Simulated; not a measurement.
**K3Sr: a trial structure relaxed**

Aim: relax K3Sr from this start, Cu3Au (L1_2) type (Pm-3m, No. 221), and see where it ends.

Method: DFT r2SCAN, scalar-relativistic, plane waves, PAW.

2 further runs of the same task are left out: 2 that didn't finish.

**1. The structure to begin with**

It takes space group Pm-3m (No. 221, cubic). The conventional cell has a = 6.084 Å, b = 6.084 Å, c = 6.084 Å, α = 90.00°, β = 90.00°, γ = 90.00°. K (site symmetry 4/mmm) is surrounded by 8 K at 4.30 Å and 4 Sr at 4.30 Å. Sr (site symmetry m-3m) is surrounded by 12 K at 4.30 Å.

Structure file:

```xyz
4
Lattice="6.0840 0.0000 0.0000 0.0000 6.0840 0.0000 0.0000 0.0000 6.0840" Properties=species:S:1:pos:R:3 pbc="T T T"
K     0.0000    3.0420    3.0420
K     3.0420    0.0000    3.0420
K     3.0420    3.0420    0.0000
Sr    0.0000    0.0000    0.0000
```

**2. A first look at the start**

input.yaml

```yaml
crystal:
  lattice:
    - [6.0840473986, 0.0, 0.0]
    - [0.0, 6.0840473986, 0.0]
    - [0.0, 0.0, 6.0840473986]
  atoms:
    - { symbol: K, position: [0.0, 0.5, 0.5] }
    - { symbol: K, position: [0.5, 0.0, 0.5] }
    - { symbol: K, position: [0.5, 0.5, 0.0] }
    - { symbol: Sr, position: [0.0, 0.0, 0.0] }
basis:
  ecutwfc: 500
kpoints:
  mp_grid: { grid: [4, 4, 4] }
hamiltonian:
  xc: r2scan
scf:
  occupations: { method: gaussian, width: 0.1 }
  lower_state_search: "off"
output:
  forces: true
  stress: true
  eigenvalues: true
```

Launch:

```
$ dft run input.yaml --threads 1 --pin off --max-ram 2560MiB --backend cpu --events-out ev --progress --plain --runs-dir out
```

Log, cut to the lines that bear on the results:

```text
Warning: RAYON_NUM_THREADS=1 ignored (pool sized by the plan → 1); use --threads N
[...]
Pseudopotentials: kind: paw
Pseudopotential: K, paw, valence charge 9, recommended cutoff 500 eV (meta_gga), K.paw
Pseudopotential: Sr, paw, valence charge 10, recommended cutoff 500 eV (meta_gga), Sr.paw
Functional definition: r2SCAN
[...]
Crystal: 4 atoms, lattice volume = 225.205 Å³
Basis set: ecut = 500 eV, 5743 PW (Γ), exchange–correlation on 180×180×180 points (64 copies of the dense FFT grid, shifted against one another)
Bands: 23, of which v1, the nominal top of the filled ones, is band 19 counted from 1 (18 counted from 0)
Symmetry: 48 space group operations
[...]
SCF converged after 8 iterations
Free energy (F): -8181.849404 eV
[...]
E sigma→0 (E₀):  -8181.838219 eV
Entropy (-TS):   -0.022370 eV (-5.593 meV/atom)
Fermi energy:    3.472863 eV
[...]
--- Forces (eV/Å), atoms counted from 1 ---
  atom   1  K      0.00000000    -0.00000000     0.00000000
  atom   2  K      0.00000000    -0.00000000    -0.00000000
  atom   3  K      0.00000000    -0.00000000     0.00000000
  atom   4  Sr    -0.00000000    -0.00000000    -0.00000000
[...]
--- Stress (GPa, compression-positive) ---
        1.647578       0.000000       0.000000
        0.000000       1.647578       0.000000
        0.000000       0.000000       1.647578
  P = ⅓ Tr σ = 1.6476 GPa (16.476 kbar)
--- Band table (eV; the first three rows and the last of 10) ---
[... band rows left out ...]
[...]
```

Wall time 5.7 s (1 thread of Intel Xeon 6975P-C (Granite Rapids), shared host); peak memory 0.84 GiB.

The probe gives pressure 1.6 GPa, largest force 0.00 eV/Å, gap on this mesh none (metal). By this gap the next run takes a mesh of 8×8×8.

[end of part 1 of 3]
